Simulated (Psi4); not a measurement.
# HfO2 (SMILES [O]=[Hf]=[O]): B3LYP/def2-SVPD (core potential, sweep point 2)

Aim: the energy change on altering one bond length of HfO2 at B3LYP/def2-SVPD (core potential, sweep point 2), from 2 runs. 

The calculation is run with Psi4 1.11.

### 1 The molecule

The species is HfO2 (3 atoms), meant as a singlet with charge 0. SMILES: `[O]=[Hf]=[O]`. Geometry: a GFN2-xTB relaxation, a rough one for these elements and not checked as a minimum.

Bond lengths: O1–Hf2 1.784 Å, Hf2–O3 1.784 Å. Angles: O1–Hf2–O3 112.5°.

### 2 The energy at B3LYP/def2-SVPD (core potential, sweep point 2)

job.inp

```
memory 1600 mb

molecule {
  0 1
  O      0.694500     1.285540     0.417580
  Hf     0.334160    -0.459960     0.337050
  O     -1.028660    -0.825580    -0.754630
  symmetry c1
}

set globals {
  basis                def2-SVPD
  puream               true
  scf_type             pk
  dft_radial_points    99
  dft_spherical_points 590
}

E, wfn = energy("b3lyp", return_wfn=True)
```

Started as:

```bash
$ psi4 job.inp job.out -n 1
```

job.out:

```text
[...]
    !!!  WARNING: ECP capability is in beta. Please check occupations closely.  !!!
[...]
  Running in c1 symmetry.
[...]
  Nuclear repulsion =   68.366085888964861
[...]
  Multiplicity = 1
[...]
  Nalpha       = 14
  Nbeta        = 14
[...]
    Number of basis functions: 81
[...]
   @RKS iter   1:  -197.48064904182533   -6.50829e-02   1.77268e-02 ADIIS/DIIS
[...]
   @RKS iter  11:  -198.38563197261863   -1.78430e-08   2.82629e-07 DIIS
[...]
    Orbital Energies [Eh]
    ---------------------
    Doubly Occupied:
       1A    -19.079319     2A    -19.079299     3A     -2.468253
       4A     -1.331583     5A     -1.325607     6A     -1.324211
       7A     -0.824659     8A     -0.801104     9A     -0.322505
      10A     -0.309539    11A     -0.306353    12A     -0.286805
      13A     -0.281509    14A     -0.245049
[...]
  @RKS Final Energy:  -198.38563197261863
   => Energetics <=
    Nuclear Repulsion Energy =             68.3660858889648608
    One-Electron Energy =                -424.0787632020274032
    Two-Electron Energy =                 176.1253286599368550
    DFT Exchange-Correlation Energy =     -18.7982833194929135
    Empirical Dispersion Energy =           0.0000000000000000
    VV10 Nonlocal Energy =                  0.0000000000000000
    Total Energy =                       -198.3856319726186257
[...]
 Multipole Moments:
 ------------------------------------------------------------------------------------
     Multipole            Electronic (a.u.)      Nuclear  (a.u.)        Total (a.u.)
 ------------------------------------------------------------------------------------
 L = 1.  Multiply by 2.5417464519 to convert [e a0] to [Debye]
 Dipole X            :         17.9741732          -15.7697935            2.2043797
 Dipole Y            :        -17.5783724           15.4223566           -2.1560157
 Dipole Z            :         -0.0000008            0.0000000           -0.0000008
 Magnitude           :                                                    3.0834549
[...]
```

It took 6.3 s on 1 thread of Intel Xeon Platinum 8375C at 2.90GHz (Ice Lake), shared host; peak memory 0.65 GiB.

### 3 The distorted shape, same level

input.inp

```
memory 1600 mb

molecule {
  0 1
  O      1.375889     1.468344     0.963403
  Hf     1.015549    -0.277156     0.882873
  O     -1.028660    -0.825580    -0.754630
  units angstrom
  symmetry c1
}

set {
  reference            rks
  puream               true
  scf_type             pk
  dft_radial_points    99
  dft_spherical_points 590
}

e_tot, wfn = energy("b3lyp/def2-SVPD", return_wfn=True)
```

Started as:

```bash
$ psi4 input.inp input.out -n 1
```

input.out:

```text
[...]
    !!!  WARNING: ECP capability is in beta. Please check occupations closely.  !!!
[...]
  Running in c1 symmetry.
[...]
  Nuclear repulsion =   56.510709870225497
[...]
  Multiplicity = 1
[...]
  Nalpha       = 14
  Nbeta        = 14
[...]
    Number of basis functions: 81
[...]
   @RKS iter   1:  -197.03196244121278    1.44369e-01   1.84109e-02 DIIS/ADIIS
[...]
   @RKS iter  26:  -198.22620312594640   -4.98889e-09   4.11802e-07 DIIS
[...]
    Orbital Energies [Eh]
    ---------------------
    Doubly Occupied:
       1A    -19.151870     2A    -19.112235     3A     -2.564192
       4A     -1.413278     5A     -1.412464     6A     -1.397136
       7A     -0.879323     8A     -0.788638     9A     -0.362460
      10A     -0.358564    11A     -0.354079    12A     -0.261210
      13A     -0.232788    14A     -0.229060
[...]
  @RKS Final Energy:  -198.22620312594640
   => Energetics <=
    Nuclear Repulsion Energy =             56.5107098702254973
    One-Electron Energy =                -399.1544763641599047
    Two-Electron Energy =                 162.9636429492592242
    DFT Exchange-Correlation Energy =     -18.5460795812711794
    Empirical Dispersion Energy =           0.0000000000000000
    VV10 Nonlocal Energy =                  0.0000000000000000
    Total Energy =                       -198.2262031259463981
[...]
 Multipole Moments:
 ------------------------------------------------------------------------------------
     Multipole            Electronic (a.u.)      Nuclear  (a.u.)        Total (a.u.)
 ------------------------------------------------------------------------------------
 L = 1.  Multiply by 2.5417464519 to convert [e a0] to [Debye]
 Dipole X            :         28.4234969          -25.4800196            2.9434773
 Dipole Y            :        -14.7457372           13.3792308           -1.3665064
 Dipole Z            :         -0.0000017            0.0000000           -0.0000017
 Magnitude           :                                                    3.2452116
[...]
```

Run time: 11 s. Hardware: 1 thread of Intel Xeon Platinum 8375C at 2.90GHz (Ice Lake), shared host; peak memory 0.64 GiB.

### 4 Outcome

At B3LYP/def2-SVPD (core potential, sweep point 2):

| quantity | value |
| --- | --- |
| first shape: total energy | -198.38563 Eh |
| first shape: dipole moment | 7.84 D |
| first shape: HOMO energy | -6.67 eV |
| first shape: LUMO energy | -3.89 eV |
| first shape: HOMO–LUMO gap | 2.77 eV |
| distorted shape: total energy | -198.22620 Eh |
| distorted shape: dipole moment | 8.25 D |
| distorted shape: HOMO energy | -6.23 eV |
| distorted shape: LUMO energy | -4.92 eV |
| distorted shape: HOMO–LUMO gap | 1.31 eV |
| energy change with the Hf2–O3 bond stretched from 1.784 to 2.676 Å | 4.338 eV |

In words: With the Hf2–O3 bond stretched from 1.784 to 2.676 Å the energy rises by 4.34 eV (100 kcal/mol). The first shape isn't relaxed at this level, so the change isn't measured from a minimum. A restricted reference can't describe the breaking bond well at this length.
